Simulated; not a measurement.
# AlCl2H4NS: two geometries relaxed, part 2 of 2

Aim: relax the geometries before and after the reaction (ligand exchange), and see whether they are two minima and how far apart in energy. Meant to form: Al1–S7, H9–N2; to break: Al1–N2, H9–S7. The start is a guess near the saddle point, from which both ends are pulled out.

RKS PBE-D4/def2-SVP.

## Step 4: Pulling towards end B

Springs on the bonds that form and break draw the guess towards this end; the thresholds are loose.

Input file input.yaml:

```yaml
crystal:
  periodic: [false, false, false]
  atoms:
    - { symbol: Al, position_ang: [0.0, 0.0, 0.0] }
    - { symbol: "N", position_ang: [0.0, 0.0, 2.27] }
    - { symbol: H, position_ang: [-0.877, -0.2713, 2.8] }
    - { symbol: H, position_ang: [0.877, 0.2713, 2.8] }
    - { symbol: Cl, position_ang: [1.9312, 0.0, -1.115] }
    - { symbol: Cl, position_ang: [-1.9312, 0.0, -1.115] }
    - { symbol: S, position_ang: [-0.7448, 2.3124, 0.8072] }
    - { symbol: H, position_ang: [-2.0341, 2.5805, 0.3318] }
    - { symbol: H, position_ang: [-0.3952, 1.2269, 2.019] }
basis:
  gaussian: { orbitals: def2-SVP }
hamiltonian:
  xc: pbe
  dispersion: d4
relax:
  f_tol: 0.15
  max_steps: 25
  restrain:
    - { distance: [0, 6], at: 2.26, k: 30.0 }
    - { distance: [8, 1], at: 1.06, k: 30.0 }
    - { distance: [0, 1], at: 3.12, k: 30.0 }
    - { distance: [8, 6], at: 2.6, k: 30.0 }
```

Run with:

```sh
$ dft run input.yaml --threads 2 --pin off --max-ram 3072MiB --backend cpu --events-out ev --progress --plain --runs-dir out
```

The program printed:

```text
Warning: RAYON_NUM_THREADS=2 ignored (pool sized by the plan → 2); use --threads N
The last accepted step is kept in <dir> (removed where the run ends without a failure and the disk answers)
Engine: dft, aarch64-unknown-linux-gnu
Functional definition: PBE
  parameter kappa = 0.804
  parameter beta = 0.06672455060314922
  exchange = pbe_x(kappa = kappa, mu = beta*pi^2/3)
  correlation = pbe_c(beta = beta)
1192 factors; their error is unknown
mean field evaluation 1: about -43994.2216 eV, gradient 5.7e1 eV
mean field evaluation 2: about -43960.6130 eV, gradient 1.1e2 eV
mean field evaluation 4: about -44001.0854 eV, gradient 1.0e1 eV
mean field evaluation 8: about -44001.4315 eV, gradient 1.7e-1 eV
mean field evaluation 16: about -44001.3580 eV, gradient 6.8e-4 eV
mean field -44001.35795470 eV, -1617.0200796437 hartree, gradient 4.3e-5 eV, S^2 0.000000; 0 other end points of the search recorded, 0 dependent functions left out
the calculation of the forces begins
reference -44001.35799282 eV, -1617.0200810443 hartree; 37, 37 occupied and 69, 69 virtual orbitals, 1192 factors
relax step   1: F+E_penalty+E_count = -44001.61981507 eV  Δ(F+E_penalty+E_count) = +0.000e0 eV  max|allowed force component| = 2.318e0 eV/Å  E_restraint = 26.28953783 eV  max|allowed force component, restraints' pulls added| = 2.724e1 eV/Å  Δτ_max = 0.0000 Å  (28 SCF iters, accepted)
  distance Al 0 - S 6 = 2.5600 Å
  distance H 8 - N 1 = 1.3132 Å
  distance Al 0 - N 1 = 2.2700 Å
  distance H 8 - S 6 = 1.6640 Å
these checks for a lower state are left out or cut short: starts, cluster_reference, orbital_swaps, neighbouring_geometries, increment
1192 factors; their error is unknown
mean field -44001.67414951 eV, -1617.0316995887 hartree, gradient 8.6e-6 eV, S^2 0.000000; 0 other end points of the search recorded, 0 dependent functions left out
the calculation of the forces begins
reference -44001.67418808 eV, -1617.0317010060 hartree; 37, 37 occupied and 69, 69 virtual orbitals, 1192 factors
relax step   2: F+E_penalty+E_count = -44001.93200072 eV  Δ(F+E_penalty+E_count) = -3.122e-1 eV  max|allowed force component| = 3.601e0 eV/Å  E_restraint = 11.14327352 eV  max|allowed force component, restraints' pulls added| = 1.574e1 eV/Å  Δτ_max = 0.1949 Å  (34 SCF iters, accepted)
  distance Al 0 - S 6 = 2.4934 Å
  distance H 8 - N 1 = 1.1569 Å
  distance Al 0 - N 1 = 2.5477 Å
  distance H 8 - S 6 = 2.0072 Å
these checks for a lower state are left out or cut short: starts, cluster_reference, orbital_swaps, neighbouring_geometries, increment
1192 factors; their error is unknown
mean field evaluation 32: about -44001.7710 eV, gradient 2.8e-5 eV
mean field -44001.77102532 eV, -1617.0352597088 hartree, gradient 2.6e-5 eV, S^2 0.000000; 0 other end points of the search recorded, 0 dependent functions left out
the calculation of the forces begins
reference -44001.77106411 eV, -1617.0352611345 hartree; 37, 37 occupied and 69, 69 virtual orbitals, 1192 factors
relax step   3: F+E_penalty+E_count = -44002.02661839 eV  Δ(F+E_penalty+E_count) = -9.462e-2 eV  max|allowed force component| = 3.440e0 eV/Å  E_restraint = 2.94823140 eV  max|allowed force component, restraints' pulls added| = 7.475e0 eV/Å  Δτ_max = 0.1949 Å  (32 SCF iters, accepted)
  distance Al 0 - S 6 = 2.3915 Å
  distance H 8 - N 1 = 1.0194 Å
  distance Al 0 - N 1 = 2.8022 Å
  distance H 8 - S 6 = 2.3233 Å
these checks for a lower state are left out or cut short: starts, cluster_reference, orbital_swaps, neighbouring_geometries, increment
1192 factors; their error is unknown
mean field -44002.14907996 eV, -1617.0491529605 hartree, gradient 2.3e-5 eV, S^2 0.000000; 0 other end points of the search recorded, 0 dependent functions left out
the calculation of the forces begins
reference -44002.14911954 eV, -1617.0491544150 hartree; 37, 37 occupied and 69, 69 virtual orbitals, 1192 factors
relax step   4: F+E_penalty+E_count = -44002.39813355 eV  Δ(F+E_penalty+E_count) = -3.715e-1 eV  max|allowed force component| = 2.770e0 eV/Å  E_restraint = 0.30052419 eV  max|allowed force component, restraints' pulls added| = 2.616e0 eV/Å  Δτ_max = 0.1947 Å  (28 SCF iters, accepted)
  distance Al 0 - S 6 = 2.2911 Å
  distance H 8 - N 1 = 1.0311 Å
  distance Al 0 - N 1 = 3.0094 Å
  distance H 8 - S 6 = 2.5225 Å
these checks for a lower state are left out or cut short: starts, cluster_reference, orbital_swaps, neighbouring_geometries, increment
1192 factors; their error is unknown
mean field -44002.77231544 eV, -1617.0720564422 hartree, gradient 2.4e-5 eV, S^2 0.000000; 0 other end points of the search recorded, 0 dependent functions left out
the calculation of the forces begins
reference -44002.77235428 eV, -1617.0720578695 hartree; 37, 37 occupied and 69, 69 virtual orbitals, 1192 factors
relax step   5: F+E_penalty+E_count = -44003.01666965 eV  Δ(F+E_penalty+E_count) = -6.185e-1 eV  max|allowed force component| = 3.322e0 eV/Å  E_restraint = 0.01116307 eV  max|allowed force component, restraints' pulls added| = 2.648e0 eV/Å  Δτ_max = 0.1956 Å  (32 SCF iters, accepted)
  distance Al 0 - S 6 = 2.2582 Å
  distance H 8 - N 1 = 1.0453 Å
  distance Al 0 - N 1 = 3.0994 Å
  distance H 8 - S 6 = 2.6100 Å
these checks for a lower state are left out or cut short: starts, cluster_reference, orbital_swaps, neighbouring_geometries, increment
1192 factors; their error is unknown
mean field -44002.95587680 eV, -1617.0788021976 hartree, gradient 1.9e-5 eV, S^2 0.000000; 0 other end points of the search recorded, 0 dependent functions left out
the calculation of the forces begins
reference -44002.95591594 eV, -1617.0788036359 hartree; 37, 37 occupied and 69, 69 virtual orbitals, 1192 factors
relax step   6: F+E_penalty+E_count = -44003.20057781 eV  Δ(F+E_penalty+E_count) = -1.839e-1 eV  max|allowed force component| = 1.797e0 eV/Å  E_restraint = 0.01549601 eV  max|allowed force component, restraints' pulls added| = 1.120e0 eV/Å  Δτ_max = 0.2000 Å  (27 SCF iters, accepted)
  distance Al 0 - S 6 = 2.2504 Å
  distance H 8 - N 1 = 1.0438 Å
  distance Al 0 - N 1 = 3.0988 Å
  distance H 8 - S 6 = 2.6151 Å
these checks for a lower state are left out or cut short: starts, cluster_reference, orbital_swaps, neighbouring_geometries, increment
1192 factors; their error is unknown
mean field evaluation 64: about -44003.0435 eV, gradient 1.3e-5 eV
mean field -44003.04349500 eV, -1617.0820221071 hartree, gradient 1.3e-5 eV, S^2 0.000000; 0 other end points of the search recorded, 0 dependent functions left out
the calculation of the forces begins
reference -44003.04353463 eV, -1617.0820235634 hartree; 37, 37 occupied and 69, 69 virtual orbitals, 1192 factors
relax step   7: F+E_penalty+E_count = -44003.28781096 eV  Δ(F+E_penalty+E_count) = -8.723e-2 eV  max|allowed force component| = 1.061e0 eV/Å  E_restraint = 0.01778524 eV  max|allowed force component, restraints' pulls added| = 1.061e0 eV/Å  Δτ_max = 0.1944 Å  (27 SCF iters, accepted)
  distance Al 0 - S 6 = 2.2484 Å
  distance H 8 - N 1 = 1.0540 Å
  distance Al 0 - N 1 = 3.0885 Å
  distance H 8 - S 6 = 2.6048 Å
these checks for a lower state are left out or cut short: starts, cluster_reference, orbital_swaps, neighbouring_geometries, increment
1192 factors; their error is unknown
mean field -44003.06726096 eV, -1617.0828954899 hartree, gradient 1.7e-5 eV, S^2 0.000000; 0 other end points of the search recorded, 0 dependent functions left out
the calculation of the forces begins
reference -44003.06730149 eV, -1617.0828969793 hartree; 37, 37 occupied and 69, 69 virtual orbitals, 1192 factors
relax step   8: F+E_penalty+E_count = -44003.31259984 eV  Δ(F+E_penalty+E_count) = -2.479e-2 eV  max|allowed force component| = 1.084e0 eV/Å  E_restraint = 0.01651573 eV  max|allowed force component, restraints' pulls added| = 3.232e-1 eV/Å  Δτ_max = 0.2000 Å  (27 SCF iters, accepted)
  distance Al 0 - S 6 = 2.2455 Å
  distance H 8 - N 1 = 1.0463 Å
  distance Al 0 - N 1 = 3.0956 Å
  distance H 8 - S 6 = 2.6103 Å
these checks for a lower state are left out or cut short: starts, cluster_reference, orbital_swaps, neighbouring_geometries, increment
1192 factors; their error is unknown
mean field -44003.11359427 eV, -1617.0845982077 hartree, gradient 1.1e-5 eV, S^2 0.000000; 0 other end points of the search recorded, 0 dependent functions left out
the calculation of the forces begins
reference -44003.11363450 eV, -1617.0845996862 hartree; 37, 37 occupied and 69, 69 virtual orbitals, 1192 factors
relax step   9: F+E_penalty+E_count = -44003.35748933 eV  Δ(F+E_penalty+E_count) = -4.489e-2 eV  max|allowed force component| = 8.939e-1 eV/Å  E_restraint = 0.01891410 eV  max|allowed force component, restraints' pulls added| = 9.507e-2 eV/Å  Δτ_max = 0.1565 Å  (27 SCF iters, accepted)
  distance Al 0 - S 6 = 2.2448 Å
  distance H 8 - N 1 = 1.0446 Å
  distance Al 0 - N 1 = 3.0927 Å
  distance H 8 - S 6 = 2.6070 Å
1192 factors; their error is unknown
mean field evaluation 96: about -44003.1136 eV, gradient 3.7e-4 eV
mean field -44003.11359427 eV, -1617.0845982077 hartree, gradient 1.3e-5 eV, S^2 0.000000; 1 other end points of the search recorded, 0 dependent functions left out
the calculation of the forces begins
reference -44003.11363450 eV, -1617.0845996862 hartree; 37, 37 occupied and 69, 69 virtual orbitals, 1192 factors
Total energy: -44003.35752956 eV, -1617.0935626643 hartree
Atom 0 at    -0.231100     0.623278    -0.540762 Å, force     0.034052     0.234887     0.893919 eV/Å
Atom 1 at    -0.070121     0.070746     2.497962 Å, force    -0.134967     0.538214    -0.820872 eV/Å
Atom 2 at    -0.843097    -0.325059     3.045158 Å, force     0.006115     0.002141     0.014121 eV/Å
Atom 3 at     0.806313    -0.117489     2.998143 Å, force    -0.002997     0.025109    -0.005152 eV/Å
Atom 4 at     1.736577     0.105021    -1.099130 Å, force    -0.079239     0.022707     0.024036 eV/Å
Atom 5 at    -1.877213    -0.502818    -1.231536 Å, force     0.024669     0.013467     0.031583 eV/Å
Atom 6 at    -0.565843     2.647398     0.370193 Å, force     0.058090    -0.264203    -0.339354 eV/Å
Atom 7 at    -1.922067     2.513983     0.316902 Å, force    -0.001997    -0.020754     0.000492 eV/Å
Atom 8 at    -0.207550     1.104739     2.441068 Å, force     0.096274    -0.551569     0.201227 eV/Å
Dipole moment:    -0.182724     0.031382     0.670547 e Å
```

It took 24 s on 2 threads of Arm Neoverse V1, shared host; peak memory 0.15 GiB.

Step by step:

| step | energy from step 1 (eV) | largest force component (eV/Å) |
| --- | --- | --- |
| 1 | 0.0000 | 2.3184 |
| 2 | -0.3122 | 3.6006 |
| 3 | -0.4068 | 3.4404 |
| 4 | -0.7783 | 2.7696 |
| 5 | -1.3969 | 3.3223 |
| 6 | -1.5808 | 1.7967 |
| 7 | -1.6680 | 1.0611 |
| 8 | -1.6928 | 1.0843 |
| 9 | -1.7377 | 0.8939 |

Step 1 is the start. Energies and forces in the table leave out the springs, which the log lists apart; the run stops on the force with the springs' pull added.

After: Bond lengths: N2–H3 1.026 Å, N2–H4 1.027 Å, Al1–Cl5 2.110 Å, Al1–Cl6 2.111 Å, Al1–S7 2.245 Å, S7–H8 1.364 Å, N2–H9 1.045 Å. Angles: H3–N2–H4 108.2°, H3–N2–H9 108.2°, H4–N2–H9 108.7°, Cl5–Al1–Cl6 120.6°, Cl5–Al1–S7 117.9°, Cl6–Al1–S7 119.8°, Al1–S7–H8 92.5°.

Pairs that crossed the distance rule for bonds on the way: came closer N2–H9; moved apart Al1–N2.

## Step 5: Relaxing end B

It starts where the restrained run ended.

Input file input.yaml:

```yaml
crystal:
  periodic: [false, false, false]
  atoms:
    - { symbol: Al, position_ang: [-0.2311, 0.623278, -0.540762] }
    - { symbol: "N", position_ang: [-0.070121, 0.070746, 2.497962] }
    - { symbol: H, position_ang: [-0.843097, -0.325059, 3.045158] }
    - { symbol: H, position_ang: [0.806313, -0.117489, 2.998143] }
    - { symbol: Cl, position_ang: [1.736577, 0.105021, -1.09913] }
    - { symbol: Cl, position_ang: [-1.877213, -0.502818, -1.231536] }
    - { symbol: S, position_ang: [-0.565843, 2.647398, 0.370193] }
    - { symbol: H, position_ang: [-1.922067, 2.513983, 0.316902] }
    - { symbol: H, position_ang: [-0.20755, 1.104739, 2.441068] }
basis:
  gaussian: { orbitals: def2-SVP }
hamiltonian:
  xc: pbe
  dispersion: d4
relax:
  f_tol: 0.03
  max_steps: 50
output:
  orbitals: {}
```

Run with:

```sh
$ dft run input.yaml --threads 2 --pin off --max-ram 3072MiB --backend cpu --events-out ev --progress --plain --runs-dir out
```

The program printed, cut to the lines that bear on the results:

```text
Warning: RAYON_NUM_THREADS=2 ignored (pool sized by the plan → 2); use --threads N
[...]
[... 1 set-up line as earlier in the session ...]
[...]
1192 factors; their error is unknown
[...]
mean field -44003.11358123 eV, -1617.0845977286 hartree, gradient 3.8e-5 eV, S^2 0.000000; 0 other end points of the search recorded, 0 dependent functions left out
[...]
reference -44003.11362143 eV, -1617.0845992059 hartree; 37, 37 occupied and 69, 69 virtual orbitals, 1192 factors
relax step   1: F+E_penalty+E_count = -44003.35747628 eV  Δ(F+E_penalty+E_count) = +0.000e0 eV  max|allowed force component| = 8.939e-1 eV/Å  Δτ_max = 0.0000 Å  (28 SCF iters, accepted)
[...]
relax step   4: F+E_penalty+E_count = -44004.34558835 eV  Δ(F+E_penalty+E_count) = -3.171e-1 eV  max|allowed force component| = 7.322e-1 eV/Å  Δτ_max = 0.1932 Å  (26 SCF iters, accepted)
[...]
Total energy: -44004.49580764 eV, -1617.1353936123 hartree
Atom 0 at    -0.229897     0.681519     0.128280 Å, force    -0.005946     0.006953    -0.003480 eV/Å
Atom 1 at    -0.079173     0.152606     2.093829 Å, force     0.006405     0.001961    -0.004120 eV/Å
Atom 2 at    -0.786654    -0.555244     2.341292 Å, force     0.000236     0.003975     0.000252 eV/Å
Atom 3 at     0.853769    -0.235523     2.298006 Å, force     0.004186    -0.005322     0.003686 eV/Å
Atom 4 at     1.727523     0.102990    -0.517501 Å, force     0.004407    -0.010506     0.001647 eV/Å
Atom 5 at    -1.874647    -0.572254    -0.442343 Å, force     0.005827     0.002779    -0.002129 eV/Å
Atom 6 at    -0.611122     2.868494     0.202954 Å, force    -0.023135    -0.002412    -0.010959 eV/Å
Atom 7 at    -1.948894     2.695062     0.004819 Å, force     0.012722     0.006891     0.007846 eV/Å
Atom 8 at    -0.225006     0.982148     2.688662 Å, force    -0.004703    -0.004316     0.007256 eV/Å
Dipole moment:    -0.094615    -0.260882     1.223386 e Å
```

Run time: 32 s. Hardware: 2 threads of Arm Neoverse V1, shared host; peak memory 0.15 GiB.

Relaxation path:

| step | energy from step 1 (eV) | largest force component (eV/Å) |
| --- | --- | --- |
| 1 | 0.0000 | 0.8939 |
| 2 | -0.2989 | 0.9443 |
| 3 | -0.6711 | 1.0269 |
| 4 | -0.9881 | 0.7322 |
| 5 | -1.0485 | 1.3873 |
| 6 | -1.0835 | 0.4894 |
| 7 | -1.1235 | 0.2194 |
| 8 | -1.1323 | 0.1821 |
| 9 | -1.1346 | 0.1399 |
| 10 | -1.1366 | 0.1338 |
| 11 | -1.1380 | 0.0320 |
| 12 | -1.1383 | 0.0231 |

Step 1 is the start.

After: Bond lengths: Al1–N2 2.041 Å, N2–H3 1.031 Å, N2–H4 1.031 Å, Al1–Cl5 2.141 Å, Al1–Cl6 2.145 Å, Al1–S7 2.221 Å, S7–H8 1.363 Å, N2–H9 1.031 Å. Angles: Al1–N2–H3 111.0°, Al1–N2–H4 110.8°, Al1–N2–H9 109.7°, H3–N2–H4 108.4°, H3–N2–H9 108.5°, H4–N2–H9 108.5°, N2–Al1–Cl5 98.8°, N2–Al1–Cl6 99.3°, N2–Al1–S7 103.6°, Cl5–Al1–Cl6 117.6°, Cl5–Al1–S7 115.7°, Cl6–Al1–S7 116.9°, Al1–S7–H8 92.2°.

Pairs that crossed the distance rule for bonds on the way: came closer Al1–N2.

## Step 6: Outcome

The summary covers parts 1 to 2.

```
                           quantity                     value
                              end A  18 moves, 1.619 eV lower
                              end B  11 moves, 1.138 eV lower
largest difference between the ends                    0.06 Å
            end B relative to end A                 +0.000 eV
```

What this shows: The two relaxations end at one structure, within 0.06 Å: no second minimum was found from this start, which doesn't rule one out.
